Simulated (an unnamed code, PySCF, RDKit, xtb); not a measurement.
# Isomers of ZrH2S2F2, a sample narrowed down, part 2 of 2

Which of a sample of isomers of ZrH2S2F2 is the most stable in the gas at 298.15 K, and what are its properties? The sample is small against all isomers, and the most stable one of this formula need not be in it. One structure proposed beforehand is put among the starts (marked given), to see whether the search confirms or beats it.

xtb, the unnamed code and PySCF; isolated molecules. The steps go on from the part before.

## 12. Putting it together

Energies in kcal/mol from c137a; G adds the thermal terms to the CCSD(T)/def2-SVP + MP2/def2-TZVPP - MP2/def2-SVP energy. The columns left of the relaxed level are at the tight-binding geometries.

```csv
label,SMILES,spin,HF/STO-3G,r2SCAN-D4/def2-SVP,PBE0-D4/def2-SVP,HF/def2-SVP,MP2/def2-SVP,CCSD(T)/def2-SVP + MP2/def2-TZVPP - MP2/def2-SVP,G,share at equilibrium,T1
c137a,[F][Zr]([F])([SH])[SH],singlet,0.0,0.0,0.0,0.0,0.0,0.0,0.0,65.3 %,0.018
c137d,[F][Zr]([F])([SH])[SH],singlet,1.8,1.9,-0.5,-0.5,-0.2,-0.3,0.4,34.7 %,0.018
c054,[F][Zr]([F])([SH])[SH],triplet,99.8,87.2,62.5,53.2,72.9,68.0,67.4,< 0.1 %,0.021
```

Lowest found: c137a, `[F][Zr]([F])([SH])[SH]`, a singlet of point group C2. Bond lengths: F1–Zr5 1.893 Å, F2–Zr5 1.893 Å, S3–Zr5 2.437 Å, S4–Zr5 2.437 Å, S3–H6 1.356 Å, S4–H7 1.356 Å. Angles: F1–Zr5–F2 114.8°, F1–Zr5–S3 110.9°, F1–Zr5–S4 105.8°, F2–Zr5–S3 105.8°, F2–Zr5–S4 110.9°, S3–Zr5–S4 108.5°, Zr5–S3–H6 89.8°, Zr5–S4–H7 89.8°.

```xyz
7

F    -0.2321   -1.9605   -0.7882
F     1.0438   -0.5354    1.7643
S    -1.9598    0.8130    0.6719
S     1.3825    1.0409   -1.4319
Zr    0.1163   -0.3399    0.1259
H    -1.5882    0.8553    1.9751
H     1.2988    0.0586   -2.3627
```

## 13. Density, orbitals and dipole (PBE0/def2-TZVPD)

Input file input.yaml:

```yaml
crystal:
  periodic: [false, false, false]
  atoms:
    - {symbol: F, position_ang: [-0.232104, -1.960481, -0.788216]}
    - {symbol: F, position_ang: [1.043778, -0.535364, 1.764274]}
    - {symbol: S, position_ang: [-1.959794, 0.812980, 0.671896]}
    - {symbol: S, position_ang: [1.382491, 1.040893, -1.431930]}
    - {symbol: Zr, position_ang: [0.116254, -0.339919, 0.125862]}
    - {symbol: H, position_ang: [-1.588201, 0.855290, 1.975122]}
    - {symbol: H, position_ang: [1.298776, 0.058601, -2.362706]}
basis:
  gaussian:
    orbitals: def2-TZVPD
hamiltonian:
  xc: {name: PBE0}
output: {forces: true, orbitals: {seedname: orbitals}}
```

The run is started by

```bash
dft run input.yaml --threads 2 --pin off --max-ram 5220MiB --events-out events.jsonl --progress --plain --runs-dir runs
```

The log of the run, shortened:

```text
Warning: RAYON_NUM_THREADS=2 ignored (pool sized by the plan → 2); use --threads N
Functional definition: PBE0
  name "PBE0"
[...]
1525 factors; their error is unknown
[...]
mean field -28415.11672661 eV, -1044.2362792450 hartree, gradient 5.2e-5 eV, S^2 0.000000; 0 other end points of the search recorded, 0 dependent functions left out
[...]
reference -28415.11678675 eV, -1044.2362814551 hartree; 32, 32 occupied and 198, 198 virtual orbitals, 1525 factors
Total energy: -28415.11678675 eV, -1044.2362814551 hartree
Atom 0 at    -0.232104    -1.960481    -0.788216 Å, force    -0.009792    -0.020905     0.021463 eV/Å
Atom 1 at     1.043778    -0.535364     1.764274 Å, force     0.023483    -0.020719    -0.004563 eV/Å
Atom 2 at    -1.959794     0.812980     0.671896 Å, force     0.017224     0.019185     0.169307 eV/Å
Atom 3 at     1.382491     1.040893    -1.431930 Å, force     0.008508    -0.103489    -0.135869 eV/Å
Atom 4 at     0.116254    -0.339919     0.125862 Å, force    -0.004160     0.009741    -0.004004 eV/Å
Atom 5 at    -1.588201     0.855290     1.975122 Å, force    -0.047184    -0.012695    -0.178971 eV/Å
Atom 6 at     1.298776     0.058601    -2.362706 Å, force     0.011921     0.128883     0.132636 eV/Å
Dipole moment:     0.021789    -0.068523     0.027196 e Å
```

Wall time 9 s (2 threads of Oxide Virtual Turin-like (Zen 5), shared host); peak memory 0.74 GiB.

## 14. Frequencies after a tight-binding relaxation (GFN2-xTB)

Input file start.xyz:

```xyz
7
c137a
F     -0.232104    -1.960481    -0.788216
F      1.043778    -0.535364     1.764274
S     -1.959794     0.812980     0.671896
S      1.382491     1.040893    -1.431930
Zr     0.116254    -0.339919     0.125862
H     -1.588201     0.855290     1.975122
H      1.298776     0.058601    -2.362706
```

The run is started by

```bash
xtb start.xyz --gfn 2 --ohess tight
```

The log of the run, shortened:

```text
* xtb version 6.7.1
[...]
          :  # basis functions                  40          :
[...]
          :  # electrons                        32          :
[...]
          :  Hamiltonian                  GFN2-xTB          :
[...]
          :  net charge                          0          :
          :  unpaired electrons                  0          :
[...]
   *** convergence criteria satisfied after 13 iterations ***
[...]
   *** GEOMETRY OPTIMIZATION CONVERGED AFTER 9 ITERATIONS ***
[...]
   *** convergence criteria satisfied after 3 iterations ***
[...]
         ::                     SUMMARY                     ::
         :::::::::::::::::::::::::::::::::::::::::::::::::::::
         :: total energy             -18.810788349234 Eh    ::
         :: gradient norm              0.000093780531 Eh/a0 ::
         :: HOMO-LUMO gap              2.163065939352 eV    ::
         ::.................................................::
         :: SCC energy               -18.871566306690 Eh    ::
         :: -> isotropic ES            0.077112014758 Eh    ::
         :: -> anisotropic ES         -0.004632310104 Eh    ::
         :: -> anisotropic XC         -0.001237874244 Eh    ::
         :: -> dispersion             -0.004189891439 Eh    ::
         :: repulsion energy           0.060777957456 Eh    ::
         :: add. restraining           0.000000000000 Eh    ::
         :: total charge               0.000000000000 e     ::
         :::::::::::::::::::::::::::::::::::::::::::::::::::::
[...]
        16        2.0000           -0.4053812             -11.0310 (HOMO)
        17                         -0.3258901              -8.8679 (LUMO)
[...]
     #   Z          covCN         q      C6AA      α(0)
     1   9 F        0.641    -0.439    14.049     4.423
     2   9 F        0.641    -0.439    14.049     4.423
     3  16 S        1.726    -0.369   157.194    21.104
     4  16 S        1.726    -0.369   157.201    21.105
     5  40 Zr       2.897     1.223    98.930    23.933
     6   1 H        0.925     0.196     1.120     1.655
     7   1 H        0.926     0.196     1.121     1.655
[...]
          | TOTAL ENERGY              -18.810788349234 Eh   |
          | TOTAL ENTHALPY            -18.781816442991 Eh   |
          | TOTAL FREE ENERGY         -18.828339224785 Eh   |
          | GRADIENT NORM               0.000093783593 Eh/α |
[...]
```

## 15. Electronic excitations (TD-PBE0/def2-SVPD)

An in-house driver calls PySCF's response routines at TD-PBE0/def2-SVPD; it has no typed input.

The log of the run:

```text
coarse grid: 36384 points
cycle   1  E = -1042.9319762413  dE = -5.462e+00  |g| = 1.655e+00  |ddm| = 4.855e+00
cycle   2  E = -1042.5835471793  dE =  3.484e-01  |g| = 1.914e+00  |ddm| = 4.194e+00
cycle   3  E = -1043.7130005562  dE = -1.129e+00  |g| = 2.410e-01  |ddm| = 2.438e+00
cycle   4  E = -1043.7140683304  dE = -1.068e-03  |g| = 2.838e-01  |ddm| = 5.823e-01
cycle   5  E = -1043.7283489213  dE = -1.428e-02  |g| = 5.621e-02  |ddm| = 2.258e-01
cycle   6  E = -1043.7290682155  dE = -7.193e-04  |g| = 6.033e-03  |ddm| = 5.641e-02
cycle   7  E = -1043.7290790395  dE = -1.082e-05  |g| = 1.628e-03  |ddm| = 1.031e-02
cycle   8  E = -1043.7290798231  dE = -7.836e-07  |g| = 3.856e-04  |ddm| = 2.820e-03
final grid: 71848 points
cycle   9  E = -1043.7288311048  dE = -2.160e-07  |g| = 5.216e-04  |ddm| = 3.092e-03
cycle  10  E = -1043.7288309181  dE =  1.866e-07  |g| = 9.512e-04  |ddm| = 1.835e-03
cycle  11  E = -1043.7288311945  dE = -2.764e-07  |g| = 1.205e-04  |ddm| = 1.200e-03
cycle  12  E = -1043.7288311975  dE = -3.024e-09  |g| = 3.029e-05  |ddm| = 1.202e-04
cycle  13  E = -1043.7288311977  dE = -1.651e-10  |g| = 9.859e-06  |ddm| = 3.510e-05
converged SCF energy = -1043.7288311977

Static polarisability (au): isotropic 84.588, principal 68.825 77.116 107.823

Singlet excitations
state   eV       nm        f      main configurations
  1   4.1984    295.3   0.01218   H->L 0.92
  2   4.7147    263.0   0.00012   H-1->L 0.93
  3   4.8678    254.7   0.08192   H->L+1 0.83, H-2->L 0.08
  4   5.2217    237.4   0.01247   H-2->L 0.87
  5   5.2477    236.3   0.00614   H->L+2 0.96
  6   5.3373    232.3   0.00116   H-1->L+1 0.52, H->L+3 0.42
  7   5.4092    229.2   0.00351   H->L+3 0.43, H-1->L+1 0.25, H-3->L 0.21
  8   5.5911    221.8   0.00071   H-2->L+1 0.91

Triplet excitations (Tamm-Dancoff, eV): 3.9632 4.3196 4.4264
```

The roots found:

```csv
excited state,energy (eV),strength
1,4.198,0.0122
2,4.715,0.0001
3,4.868,0.0819
4,5.222,0.0125
5,5.248,0.0061
6,5.337,0.0012
7,5.409,0.0035
8,5.591,0.0007
```

## 16. The cation at the same geometry (PBE0/def2-TZVPD)

input.yaml: that of step 13 with these lines changed.

```diff
@@ -13,4 +13,7 @@
     orbitals: def2-TZVPD
+magnetization:
+  spin_polarized: true
+  initial_magnetization: 1
+total_charge: 1
 hamiltonian:
-  xc: {name: PBE0}
-output: {forces: true, orbitals: {seedname: orbitals}}
+  xc: pbe0
```

The run is started by

```bash
dft run input.yaml --threads 2 --pin off --max-ram 5220MiB --events-out events.jsonl --progress --plain --runs-dir runs
```

The log of the run:

```text
Warning: RAYON_NUM_THREADS=2 ignored (pool sized by the plan → 2); use --threads N
Functional definition: PBE0
  name "PBE0"
  parameter a = 0.25
  parameter kappa = 0.804
  parameter beta = 0.06672455060314922
  exchange = (1 - a)*pbe_x(kappa = kappa, mu = beta*pi^2/3) + a*exact_x
  correlation = pbe_c(beta = beta)
1525 factors; their error is unknown
mean field evaluation 1: about -28393.9547 eV, gradient 6.2e1 eV
mean field evaluation 2: about -28249.9986 eV, gradient 2.1e2 eV
mean field evaluation 4: about -28405.0180 eV, gradient 8.1e0 eV
mean field evaluation 8: about -28405.3306 eV, gradient 2.6e-1 eV
mean field evaluation 16: about -28405.4221 eV, gradient 9.0e-4 eV
mean field -28405.42206269 eV, -1043.8800069171 hartree, gradient 2.1e-5 eV, S^2 0.777403; 2 other end points of the search recorded, 0 dependent functions left out
reference -28405.42211304 eV, -1043.8800087676 hartree; 32, 31 occupied and 198, 199 virtual orbitals, 1525 factors
Total energy: -28405.42211304 eV, -1043.8800087676 hartree
```

Wall time 20 s (2 threads of Oxide Virtual Turin-like (Zen 5), shared host); peak memory 0.93 GiB.

Difference from the parent: 9.69 eV.

## 17. The anion at the same geometry (PBE0/def2-TZVPD)

input.yaml: that of step 16 with these lines changed.

```diff
@@ -11,9 +11,6 @@
 basis:
-  gaussian:
-    orbitals: def2-TZVPD
-magnetization:
-  spin_polarized: true
-  initial_magnetization: 1
-total_charge: 1
-hamiltonian:
-  xc: pbe0
+  gaussian: {orbitals: def2-TZVPD}
+total_charge: -1
+magnetization: {spin_polarized: true, initial_magnetization: 1}
+hamiltonian: {xc: pbe0}
+scf: {lower_state_search: "off"}
```

The run is started by

```bash
dft run input.yaml --threads 2 --pin off --max-ram 5220MiB --events-out events.jsonl --progress --plain --runs-dir runs
```

The log of the run, shortened:

```text
Warning: RAYON_NUM_THREADS=2 ignored (pool sized by the plan → 2); use --threads N
Functional definition: PBE0
  name "PBE0"
[...]
1525 factors; their error is unknown
[...]
mean field -28415.62580766 eV, -1044.2549876284 hartree, gradient 2.4e-6 eV, S^2 0.753310; 0 other end points of the search recorded, 0 dependent functions left out
reference -28415.62585726 eV, -1044.2549894514 hartree; 33, 32 occupied and 197, 198 virtual orbitals, 1525 factors
Total energy: -28415.62585726 eV, -1044.2549894514 hartree
Checks for a lower state left out: stability, starts, cluster_reference, orbital_swaps, neighbouring_geometries, increment
```

It took 9.6 s on 2 threads of Oxide Virtual Turin-like (Zen 5), shared host; peak memory 0.81 GiB.

Parent less the species with the added electron: 0.51 eV.

## 18. The triplet at the same geometry (PBE0/def2-TZVPD)

input.yaml: that of step 17 with these lines changed.

```diff
@@ -11,6 +11,8 @@
 basis:
-  gaussian: {orbitals: def2-TZVPD}
-total_charge: -1
-magnetization: {spin_polarized: true, initial_magnetization: 1}
-hamiltonian: {xc: pbe0}
-scf: {lower_state_search: "off"}
+  gaussian:
+    orbitals: def2-TZVPD
+magnetization:
+  spin_polarized: true
+  initial_magnetization: 2
+hamiltonian:
+  xc: pbe0
```

The run is started by

```bash
dft run input.yaml --threads 2 --pin off --max-ram 5220MiB --events-out events.jsonl --progress --plain --runs-dir runs
```

The log of the run:

```text
Warning: RAYON_NUM_THREADS=2 ignored (pool sized by the plan → 2); use --threads N
Functional definition: PBE0
  name "PBE0"
  parameter a = 0.25
  parameter kappa = 0.804
  parameter beta = 0.06672455060314922
  exchange = (1 - a)*pbe_x(kappa = kappa, mu = beta*pi^2/3) + a*exact_x
  correlation = pbe_c(beta = beta)
1525 factors; their error is unknown
mean field evaluation 1: about -28406.2843 eV, gradient 3.8e1 eV
mean field evaluation 2: about -28374.4517 eV, gradient 9.8e1 eV
mean field evaluation 4: about -28410.9111 eV, gradient 3.5e0 eV
mean field evaluation 8: about -28410.9978 eV, gradient 2.9e-1 eV
mean field evaluation 16: about -28411.1091 eV, gradient 2.0e-2 eV
mean field evaluation 32: about -28411.1091 eV, gradient 7.9e-5 eV
mean field -28411.10913905 eV, -1044.0890031186 hartree, gradient 3.0e-5 eV, S^2 2.010440; 6 other end points of the search recorded, 0 dependent functions left out
reference -28411.10920420 eV, -1044.0890055127 hartree; 33, 31 occupied and 197, 199 virtual orbitals, 1525 factors
Total energy: -28411.10920420 eV, -1044.0890055127 hartree
```

Wall time 25 s (2 threads of Oxide Virtual Turin-like (Zen 5), shared host); peak memory 0.97 GiB.

It lies 4.01 eV above the singlet.

## 19. Outcome

The summary covers parts 1 to 2.

| quantity | value |
| --- | --- |
| lowest structure found | [F][Zr]([F])([SH])[SH], singlet, C2 |
| next finalist | [F][Zr]([F])([SH])[SH], singlet, 0.4 kcal/mol higher in G |
| share at equilibrium, among the finalists | 65.3 % |
| funnel | 8 starts, 7 minima at GFN2-xTB, 3 screening runs, 3 relaxed, 3 ranked |
| harmonic wavenumbers, lowest and highest (PBE0-D4/def2-SVP) | 54 and 2688 cm⁻¹ |
| rotational constants, same geometry | 0.06632, 0.04663, 0.04023 cm⁻¹ |
| dipole moment (PBE0/def2-TZVPD) | 0.37 D |
| HOMO energy (PBE0/def2-TZVPD) | -7.84 eV |
| LUMO energy (PBE0/def2-TZVPD) | -2.23 eV |
| HOMO–LUMO gap (PBE0/def2-TZVPD) | 5.61 eV |
| lowest excitation (TD-PBE0/def2-SVPD) | 4.20 eV (f = 0.012) |
| strongest of the states computed, same level | 4.87 eV (f = 0.082) |
| lowest triplet excitation, same level, Tamm-Dancoff | 3.96 eV |
| vertical ionisation energy | 9.69 eV |
| vertical electron affinity | 0.51 eV |
| vertical triplet less singlet | +4.01 eV |

**Reading.** The search ends on `[F][Zr]([F])([SH])[SH]`. The next finalist is drawn with the same bonds. At 0.4 kcal/mol the two aren't resolved. Spin-orbit coupling, which matters for elements this heavy, is left out. 4 minima inside the window were never screened. The structure proposed beforehand is the winner. Lowest found is not proven lowest: the search is finite, and each finalist counts with one conformer. Only 1 drawn pattern was tried, so whole families of isomers are missing, and the result ranks only the part of this sample that was screened. The lowest isomer need not be the one that is made and kept in a bottle, which depends on barriers.
